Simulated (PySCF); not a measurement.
# CH6AlClFN: core binding energies at several levels of theory, part 4 of 4

PySCF 2.14.0. Atoms count from 0.

## Step 9: X-ray photoelectron lines: SCAN, X2C

Job settings and geometry (Å):

```
{"job": {"kind": "xps", "basis": "def2-TZVP"}, "charge": 0, "multiplicity": 1}
C      1.683420     0.058520    -0.137029
Al    -0.129702     0.746336    -0.297523
N     -1.368862    -0.758678     0.292457
F     -0.783676     0.963718    -1.834080
Cl    -0.791745     2.200334     1.125488
H      1.902555    -0.320865     0.875298
H      1.891660    -0.752316    -0.855056
H      2.416834     0.857426    -0.336574
H     -2.331305    -0.415032     0.265883
H     -1.182772    -1.058430     1.250729
H     -1.316101    -1.580374    -0.311818
```

Level: delta-SCF UKS SCAN, def2-TZVP on the ionised atom, pcseg-1 elsewhere, spin-free X2C.

Output:

```text
ground state, core basis on atom 0 (C), 125 functions
  cycle   1  E = -900.72057144  |g| = 7.79e-01
  cycle   2  E = -900.53849498  |g| = 1.29e+00
  cycle   3  E = -900.84649466  |g| = 1.86e-01
  cycle   4  E = -900.85340413  |g| = 3.73e-02
  cycle   5  E = -900.85366868  |g| = 1.37e-02
  cycle   6  E = -900.85372365  |g| = 2.89e-03
  cycle   7  E = -900.85372513  |g| = 9.95e-04
  cycle   8  E = -900.85372615  |g| = 2.12e-04
  E(ground) = -900.89025394 Eh
hole in C 1s of atom 0
  cycle   1  E = -889.64571686  |g| = 1.46e+00
  cycle   2  E = -889.23894125  |g| = 1.49e+00
  cycle   3  E = -890.14371755  |g| = 3.40e-01
  cycle   4  E = -890.18627607  |g| = 1.42e-01
  cycle   5  E = -890.19330000  |g| = 3.63e-02
  cycle   6  E = -890.19368080  |g| = 1.30e-02
  cycle   7  E = -890.19377607  |g| = 2.73e-03
  cycle   8  E = -890.19378359  |g| = 9.64e-04
  cycle   9  E = -890.19378436  |g| = 3.39e-04
  E(ion) = -890.22893459 Eh   <S^2> = 0.7647   hole on atom = 1.000   binding energy = 290.109 eV
ground state, core basis on atom 1 (Al), 127 functions
  cycle   1  E = -900.88469516  |g| = 5.40e-02
  cycle   2  E = -900.88428786  |g| = 6.83e-02
  cycle   3  E = -900.88530245  |g| = 1.40e-02
  cycle   4  E = -900.88533101  |g| = 2.97e-03
  cycle   5  E = -900.88533401  |g| = 8.38e-04
  cycle   6  E = -900.88533455  |g| = 2.41e-04
  E(ground) = -900.88617684 Eh
hole in Al 1s of atom 1
  cycle   1  E = -842.28633580  |g| = 2.90e+00
  cycle   2  E = -842.50470824  |g| = 1.68e+00
  cycle   3  E = -842.95303971  |g| = 6.44e-01
  cycle   4  E = -843.17973785  |g| = 1.86e-01
  cycle   5  E = -843.18574423  |g| = 1.23e-01
  cycle   6  E = -843.19222938  |g| = 1.61e-02
  cycle   7  E = -843.19235243  |g| = 5.23e-03
  cycle   8  E = -843.19236873  |g| = 2.22e-03
  cycle   9  E = -843.19237222  |g| = 4.17e-04
  E(ion) = -843.19633576 Eh   <S^2> = 0.7516   hole on atom = 1.000   binding energy = 1569.821 eV
hole in Al 2p of atom 1
  cycle   1  E = -897.64409916  |g| = 1.06e+00
  cycle   2  E = -897.57825259  |g| = 9.19e-01
  cycle   3  E = -897.84900891  |g| = 3.33e-01
  cycle   4  E = -897.90847754  |g| = 7.71e-02
  cycle   5  E = -897.90942406  |g| = 5.10e-02
  cycle   6  E = -897.91049358  |g| = 8.88e-03
  cycle   7  E = -897.91053517  |g| = 2.72e-03
  cycle   8  E = -897.91053915  |g| = 1.12e-03
  cycle   9  E = -897.91053843  |g| = 1.93e-04
  E(ion) = -897.91881413 Eh   <S^2> = 0.7514   hole on atom = 1.004   binding energy = 80.746 eV
  2p3/2 = 80.731 eV   2p1/2 = 81.194 eV
ground state, core basis on atom 2 (N), 125 functions
  cycle   1  E = -900.86378992  |g| = 3.16e-02
  cycle   2  E = -900.86354841  |g| = 4.95e-02
  cycle   3  E = -900.86395448  |g| = 5.55e-03
  cycle   4  E = -900.86395885  |g| = 1.49e-03
  cycle   5  E = -900.86395868  |g| = 3.76e-04
  E(ground) = -900.89953442 Eh
hole in N 1s of atom 2
  cycle   1  E = -885.19089172  |g| = 1.79e+00
  cycle   2  E = -879.80190718  |g| = 3.09e+00
  cycle   3  E = -885.57497259  |g| = 6.02e-01
  cycle   4  E = -885.77438500  |g| = 3.37e-01
  cycle   5  E = -885.84023168  |g| = 7.14e-02
  cycle   6  E = -885.84265532  |g| = 3.03e-02
  cycle   7  E = -885.84306279  |g| = 1.26e-02
  cycle   8  E = -885.84310953  |g| = 4.61e-03
  cycle   9  E = -885.84312033  |g| = 9.25e-04
  cycle  10  E = -885.84312120  |g| = 2.69e-04
  E(ion) = -885.87797605 Eh   <S^2> = 0.7627   hole on atom = 1.000   binding energy = 408.757 eV
ground state, core basis on atom 3 (F), 125 functions
  cycle   1  E = -900.89083229  |g| = 7.36e-02
  cycle   2  E = -900.88959339  |g| = 1.15e-01
  cycle   3  E = -900.89134964  |g| = 1.45e-02
  cycle   4  E = -900.89137913  |g| = 2.07e-03
  cycle   5  E = -900.89138066  |g| = 5.47e-04
  cycle   6  E = -900.89137937  |g| = 1.08e-04
  E(ground) = -900.93081412 Eh
hole in F 1s of atom 3
  cycle   1  E = -874.60916087  |g| = 2.46e+00
  cycle   2  E = -874.68446632  |g| = 1.78e+00
  cycle   3  E = -875.43872987  |g| = 2.90e-01
  cycle   4  E = -875.45864991  |g| = 1.25e-01
  cycle   5  E = -875.46855044  |g| = 2.12e-02
  cycle   6  E = -875.46876233  |g| = 6.90e-03
  cycle   7  E = -875.46878143  |g| = 2.10e-03
  cycle   8  E = -875.46878457  |g| = 5.53e-04
  cycle   9  E = -875.46878446  |g| = 1.42e-04
  E(ion) = -875.51650356 Eh   <S^2> = 0.7559   hole on atom = 1.000   binding energy = 691.559 eV
ground state, core basis on atom 4 (Cl), 127 functions
  cycle   1  E = -900.86198154  |g| = 1.02e-01
  cycle   2  E = -900.85898918  |g| = 1.67e-01
  cycle   3  E = -900.86372535  |g| = 1.27e-02
  cycle   4  E = -900.86374709  |g| = 5.27e-03
  cycle   5  E = -900.86375591  |g| = 6.32e-04
  cycle   6  E = -900.86375434  |g| = 2.17e-04
  E(ground) = -900.88217033 Eh
hole in Cl 1s of atom 4
  cycle   1  E = -795.69581411  |g| = 3.72e+00
  cycle   2  E = -796.31265106  |g| = 1.56e+00
  cycle   3  E = -796.71642211  |g| = 3.97e-01
  cycle   4  E = -796.77155476  |g| = 1.97e-01
  cycle   5  E = -796.78590133  |g| = 6.19e-02
  cycle   6  E = -796.78705166  |g| = 1.94e-02
  cycle   7  E = -796.78721704  |g| = 4.45e-03
  cycle   8  E = -796.78722576  |g| = 1.57e-03
  cycle   9  E = -796.78722526  |g| = 2.27e-04
  E(ion) = -796.81895309 Eh   <S^2> = 0.7517   hole on atom = 1.000   binding energy = 2831.704 eV
hole in Cl 2p of atom 4
  cycle   1  E = -892.83171197  |g| = 1.62e+00
  cycle   2  E = -892.99393238  |g| = 1.00e+00
  cycle   3  E = -893.26152502  |g| = 1.92e-01
  cycle   4  E = -893.27182243  |g| = 1.36e-01
  cycle   5  E = -893.27866759  |g| = 2.87e-02
  cycle   6  E = -893.27894565  |g| = 1.08e-02
  cycle   7  E = -893.27899747  |g| = 1.83e-03
  cycle   8  E = -893.27899823  |g| = 9.54e-04
  cycle   9  E = -893.27899940  |g| = 2.28e-04
  E(ion) = -893.30848901 Eh   <S^2> = 0.7513   hole on atom = 1.001   binding energy = 206.090 eV
  2p3/2 = 205.525 eV   2p1/2 = 207.146 eV
```

Wall time 31 s (1 thread of Arm Neoverse V2, shared host); peak memory 0.56 GiB.

The holes in one table. −ε is the ground-state orbital energy:

```tsv
hole	stands for	environment	ΔSCF (eV; 2p as the shell's mean)	−ε (eV)	⟨S²⟩
C1s on C0	C0	methyl carbon bonded to Al	290.11	272.6	0.765
Al1s on Al1	Al1	aluminium bonded to C, Cl, F, N	1569.82	1518.8	0.752
Al2p on Al1	Al1	aluminium bonded to C, Cl, F, N	80.89	70.7	0.751
N1s on N2	N2	donor nitrogen of a Lewis adduct	408.76	388.3	0.763
F1s on F3	F3	fluorine bonded to Al	691.56	664.8	0.756
Cl1s on Cl4	Cl4	chlorine bonded to Al	2831.70	2763.2	0.752
Cl2p on Cl4	Cl4	chlorine bonded to Al	206.07	192.5	0.751
```

With the spin-orbit splitting: Al1 2p3/2 80.73, 2p1/2 81.19 eV; Cl4 2p3/2 205.52, 2p1/2 207.15 eV. The table gives each 2p level as the mean over the whole 2p shell (two parts 2p3/2, one part 2p1/2), which differs a little from the single hole in the log.

## Step 10: Core holes by ΔSCF: SCAN, non-relativistic

The job, as its differences from that of step 9:

```diff
@@ -1,2 +1,2 @@
-{"job": {"kind": "xps", "basis": "def2-TZVP"}, "charge": 0, "multiplicity": 1}
+{"job": {"kind": "xps", "x2c": false}, "charge": 0, "multiplicity": 1}
 C      1.683420     0.058520    -0.137029
```

Level: delta-SCF UKS SCAN, pcX-2 on the ionised atom, pcseg-1 elsewhere, non-relativistic.

Output:

```text
ground state, core basis on atom 0 (C), 139 functions
  cycle   1  E = -898.93989737  |g| = 7.73e-01
  cycle   2  E = -898.76171125  |g| = 1.28e+00
  cycle   3  E = -899.06295365  |g| = 1.81e-01
  cycle   4  E = -899.06936757  |g| = 4.15e-02
  cycle   5  E = -899.06969140  |g| = 1.34e-02
  cycle   6  E = -899.06973753  |g| = 3.69e-03
  cycle   7  E = -899.06974334  |g| = 1.03e-03
  cycle   8  E = -899.06974427  |g| = 2.10e-04
  E(ground) = -899.10608814 Eh
hole in C 1s of atom 0
  cycle   1  E = -887.86516845  |g| = 1.50e+00
  cycle   2  E = -887.40640961  |g| = 1.67e+00
  cycle   3  E = -888.39710800  |g| = 2.93e-01
  cycle   4  E = -888.42285554  |g| = 1.40e-01
  cycle   5  E = -888.42930861  |g| = 4.72e-02
  cycle   6  E = -888.42990897  |g| = 1.40e-02
  cycle   7  E = -888.42999862  |g| = 5.59e-03
  cycle   8  E = -888.43001994  |g| = 9.96e-04
  cycle   9  E = -888.43002057  |g| = 4.68e-04
  E(ion) = -888.46528409 Eh   <S^2> = 0.7662   hole on atom = 1.000   binding energy = 289.551 eV
ground state, core basis on atom 1 (Al), 150 functions
  cycle   1  E = -899.10974417  |g| = 4.27e-02
  cycle   2  E = -899.10975118  |g| = 3.45e-02
  cycle   3  E = -899.11000793  |g| = 1.01e-02
  cycle   4  E = -899.11002713  |g| = 4.80e-03
  cycle   5  E = -899.11003019  |g| = 1.20e-03
  cycle   6  E = -899.11002988  |g| = 2.38e-04
  E(ground) = -899.11134920 Eh
hole in Al 1s of atom 1
  cycle   1  E = -840.64841934  |g| = 3.95e+00
  cycle   2  E = -840.86335927  |g| = 1.99e+00
  cycle   3  E = -841.32792904  |g| = 7.54e-01
  cycle   4  E = -841.59141681  |g| = 3.39e-01
  cycle   5  E = -841.62827508  |g| = 1.41e-01
  cycle   6  E = -841.63634930  |g| = 2.84e-02
  cycle   7  E = -841.63665913  |g| = 1.04e-02
  cycle   8  E = -841.63672163  |g| = 3.72e-03
  cycle   9  E = -841.63672850  |g| = 1.04e-03
  cycle  10  E = -841.63672981  |g| = 1.79e-04
  E(ion) = -841.63968865 Eh   <S^2> = 0.7517   hole on atom = 1.000   binding energy = 1563.884 eV
hole in Al 2p of atom 1
  cycle   1  E = -895.87170952  |g| = 1.08e+00
  cycle   2  E = -895.79918326  |g| = 9.87e-01
  cycle   3  E = -896.09130891  |g| = 3.17e-01
  cycle   4  E = -896.14119410  |g| = 9.06e-02
  cycle   5  E = -896.14236936  |g| = 6.05e-02
  cycle   6  E = -896.14387173  |g| = 1.10e-02
  cycle   7  E = -896.14392980  |g| = 3.90e-03
  cycle   8  E = -896.14393617  |g| = 1.34e-03
  cycle   9  E = -896.14393672  |g| = 2.22e-04
  E(ion) = -896.15227977 Eh   <S^2> = 0.7518   hole on atom = 1.004   binding energy = 80.520 eV
  2p3/2 = 80.504 eV   2p1/2 = 80.968 eV
ground state, core basis on atom 2 (N), 139 functions
  cycle   1  E = -899.08080109  |g| = 4.76e-02
  cycle   2  E = -899.08079036  |g| = 2.19e-02
  cycle   3  E = -899.08079226  |g| = 2.30e-02
  cycle   4  E = -899.08087866  |g| = 3.07e-03
  cycle   5  E = -899.08087798  |g| = 4.73e-04
  E(ground) = -899.11615205 Eh
hole in N 1s of atom 2
  cycle   1  E = -883.41418245  |g| = 1.84e+00
  cycle   2  E = -878.13142843  |g| = 3.26e+00
  cycle   3  E = -883.83579161  |g| = 5.89e-01
  cycle   4  E = -884.00802379  |g| = 3.54e-01
  cycle   5  E = -884.08310504  |g| = 7.09e-02
  cycle   6  E = -884.08551689  |g| = 3.06e-02
  cycle   7  E = -884.08593097  |g| = 1.27e-02
  cycle   8  E = -884.08597696  |g| = 4.69e-03
  cycle   9  E = -884.08598802  |g| = 1.01e-03
  cycle  10  E = -884.08598793  |g| = 4.42e-04
  E(ion) = -884.12075289 Eh   <S^2> = 0.7639   hole on atom = 1.000   binding energy = 408.046 eV
ground state, core basis on atom 3 (F), 139 functions
  cycle   1  E = -899.10769761  |g| = 7.39e-02
  cycle   2  E = -899.10693553  |g| = 9.27e-02
  cycle   3  E = -899.10798144  |g| = 2.40e-02
  cycle   4  E = -899.10805469  |g| = 3.08e-03
  cycle   5  E = -899.10805384  |g| = 7.62e-04
  cycle   6  E = -899.10805346  |g| = 1.42e-04
  E(ground) = -899.14792361 Eh
hole in F 1s of atom 3
  cycle   1  E = -872.85218292  |g| = 2.58e+00
  cycle   2  E = -872.89904560  |g| = 2.06e+00
  cycle   3  E = -873.71809260  |g| = 2.49e-01
  cycle   4  E = -873.72760066  |g| = 1.25e-01
  cycle   5  E = -873.73731410  |g| = 2.18e-02
  cycle   6  E = -873.73756424  |g| = 8.45e-03
  cycle   7  E = -873.73759347  |g| = 2.78e-03
  cycle   8  E = -873.73759657  |g| = 6.22e-04
  cycle   9  E = -873.73759715  |g| = 2.11e-04
  E(ion) = -873.78527597 Eh   <S^2> = 0.7565   hole on atom = 1.000   binding energy = 690.153 eV
ground state, core basis on atom 4 (Cl), 150 functions
  cycle   1  E = -899.09177385  |g| = 9.60e-02
  cycle   2  E = -899.08919723  |g| = 1.57e-01
  cycle   3  E = -899.09308466  |g| = 1.06e-02
  cycle   4  E = -899.09310019  |g| = 4.37e-03
  cycle   5  E = -899.09310493  |g| = 8.44e-04
  cycle   6  E = -899.09310247  |g| = 2.13e-04
  E(ground) = -899.11060238 Eh
hole in Cl 1s of atom 4
  cycle   1  E = -794.31625085  |g| = 5.42e+00
  cycle   2  E = -795.00479203  |g| = 2.03e+00
  cycle   3  E = -795.43567722  |g| = 5.34e-01
  cycle   4  E = -795.51512521  |g| = 2.50e-01
  cycle   5  E = -795.53719547  |g| = 9.83e-02
  cycle   6  E = -795.53996171  |g| = 2.85e-02
  cycle   7  E = -795.54014361  |g| = 1.69e-02
  cycle   8  E = -795.54028526  |g| = 2.58e-03
  cycle   9  E = -795.54028670  |g| = 8.09e-04
  cycle  10  E = -795.54028633  |g| = 1.79e-04
  E(ion) = -795.56941723 Eh   <S^2> = 0.7520   hole on atom = 1.000   binding energy = 2817.499 eV
hole in Cl 2p of atom 4
  cycle   1  E = -891.07341486  |g| = 1.70e+00
  cycle   2  E = -891.23643216  |g| = 1.13e+00
  cycle   3  E = -891.51557556  |g| = 1.77e-01
  cycle   4  E = -891.52014848  |g| = 1.49e-01
  cycle   5  E = -891.52848256  |g| = 3.09e-02
  cycle   6  E = -891.52867166  |g| = 1.80e-02
  cycle   7  E = -891.52882285  |g| = 2.79e-03
  cycle   8  E = -891.52882535  |g| = 8.41e-04
  cycle   9  E = -891.52882584  |g| = 2.54e-04
  E(ion) = -891.55772151 Eh   <S^2> = 0.7515   hole on atom = 1.001   binding energy = 205.524 eV
  2p3/2 = 204.956 eV   2p1/2 = 206.581 eV
```

It took 33 s on 1 thread of Arm Neoverse V2, shared host; peak memory 0.56 GiB.

The holes in one table. −ε is the ground-state orbital energy:

```tsv
hole	stands for	environment	ΔSCF (eV; 2p as the shell's mean)	−ε (eV)	⟨S²⟩
C1s on C0	C0	methyl carbon bonded to Al	289.55	272.6	0.766
Al1s on Al1	Al1	aluminium bonded to C, Cl, F, N	1563.88	1515.1	0.752
Al2p on Al1	Al1	aluminium bonded to C, Cl, F, N	80.66	70.6	0.752
N1s on N2	N2	donor nitrogen of a Lewis adduct	408.05	388.2	0.764
F1s on F3	F3	fluorine bonded to Al	690.15	664.1	0.757
Cl1s on Cl4	Cl4	chlorine bonded to Al	2817.50	2752.5	0.752
Cl2p on Cl4	Cl4	chlorine bonded to Al	205.50	192.2	0.751
```

With the spin-orbit splitting: Al1 2p3/2 80.50, 2p1/2 80.97 eV; Cl4 2p3/2 204.96, 2p1/2 206.58 eV. The table gives each 2p level as the mean over the whole 2p shell (two parts 2p3/2, one part 2p1/2), which differs a little from the single hole in the log.

## Step 11: Summary of results

What follows sums up all 4 parts.

| quantity | value |
| --- | --- |
| point group | C1 |
| rotational constants (main isotopes) | 3.01, 2.06, 1.93 GHz |
| C1s binding energies, SCAN/pcX-2 | C0 289.66 eV |
| Al1s binding energies, SCAN/pcX-2 | Al1 1567.04 eV |
| Al2p binding energies, SCAN/pcX-2 | Al1 80.50 eV |
| N1s binding energies, SCAN/pcX-2 | N2 408.25 eV |
| F1s binding energies, SCAN/pcX-2 | F3 690.79 eV |
| Cl1s binding energies, SCAN/pcX-2 | Cl4 2827.54 eV |
| Cl2p binding energies, SCAN/pcX-2 | Cl4 205.50 eV |
| C1s binding energies, B3LYP/pcX-2 | C0 289.76 eV |
| Al1s binding energies, B3LYP/pcX-2 | Al1 1565.94 eV |
| Al2p binding energies, B3LYP/pcX-2 | Al1 80.58 eV |
| N1s binding energies, B3LYP/pcX-2 | N2 408.19 eV |
| F1s binding energies, B3LYP/pcX-2 | F3 690.50 eV |
| Cl1s binding energies, B3LYP/pcX-2 | Cl4 2825.11 eV |
| Cl2p binding energies, B3LYP/pcX-2 | Cl4 205.14 eV |
| C1s binding energies, PBE0/pcX-2 | C0 289.22 eV |
| Al1s binding energies, PBE0/pcX-2 | Al1 1565.08 eV |
| Al2p binding energies, PBE0/pcX-2 | Al1 80.24 eV |
| N1s binding energies, PBE0/pcX-2 | N2 407.70 eV |
| F1s binding energies, PBE0/pcX-2 | F3 689.84 eV |
| Cl1s binding energies, PBE0/pcX-2 | Cl4 2824.49 eV |
| Cl2p binding energies, PBE0/pcX-2 | Cl4 204.94 eV |
| C1s binding energies, PBE/pcX-2 | C0 288.86 eV |
| Al1s binding energies, PBE/pcX-2 | Al1 1563.99 eV |
| Al2p binding energies, PBE/pcX-2 | Al1 79.91 eV |
| N1s binding energies, PBE/pcX-2 | N2 407.24 eV |
| F1s binding energies, PBE/pcX-2 | F3 689.59 eV |
| Cl1s binding energies, PBE/pcX-2 | Cl4 2823.00 eV |
| Cl2p binding energies, PBE/pcX-2 | Cl4 204.48 eV |
| C1s binding energies, HF/pcX-2 | C0 289.51 eV |
| Al1s binding energies, HF/pcX-2 | Al1 1567.76 eV |
| Al2p binding energies, HF/pcX-2 | Al1 79.94 eV |
| N1s binding energies, HF/pcX-2 | N2 408.17 eV |
| F1s binding energies, HF/pcX-2 | F3 689.99 eV |
| Cl1s binding energies, HF/pcX-2 | Cl4 2828.58 eV |
| Cl2p binding energies, HF/pcX-2 | Cl4 205.05 eV |
| C1s binding energies, SCAN/pcX-1 | C0 289.67 eV |
| Al1s binding energies, SCAN/pcX-1 | Al1 1567.24 eV |
| Al2p binding energies, SCAN/pcX-1 | Al1 80.91 eV |
| N1s binding energies, SCAN/pcX-1 | N2 408.32 eV |
| F1s binding energies, SCAN/pcX-1 | F3 690.96 eV |
| Cl1s binding energies, SCAN/pcX-1 | Cl4 2827.55 eV |
| Cl2p binding energies, SCAN/pcX-1 | Cl4 205.59 eV |
| C1s binding energies, SCAN/def2-TZVP | C0 290.11 eV |
| Al1s binding energies, SCAN/def2-TZVP | Al1 1569.82 eV |
| Al2p binding energies, SCAN/def2-TZVP | Al1 80.89 eV |
| N1s binding energies, SCAN/def2-TZVP | N2 408.76 eV |
| F1s binding energies, SCAN/def2-TZVP | F3 691.56 eV |
| Cl1s binding energies, SCAN/def2-TZVP | Cl4 2831.70 eV |
| Cl2p binding energies, SCAN/def2-TZVP | Cl4 206.07 eV |
| C1s binding energies, SCAN/pcX-2, non-relativistic | C0 289.55 eV |
| Al1s binding energies, SCAN/pcX-2, non-relativistic | Al1 1563.88 eV |
| Al2p binding energies, SCAN/pcX-2, non-relativistic | Al1 80.66 eV |
| N1s binding energies, SCAN/pcX-2, non-relativistic | N2 408.05 eV |
| F1s binding energies, SCAN/pcX-2, non-relativistic | F3 690.15 eV |
| Cl1s binding energies, SCAN/pcX-2, non-relativistic | Cl4 2817.50 eV |
| Cl2p binding energies, SCAN/pcX-2, non-relativistic | Cl4 205.50 eV |

In words: The optimisation took 8 steps and gained 0.211 eV; among the close pairs (by a distance rule), Al1–Cl4 changed most, from 2.043 to 2.139 Å. No frequency check was run at this level, so the end point may be a saddle.
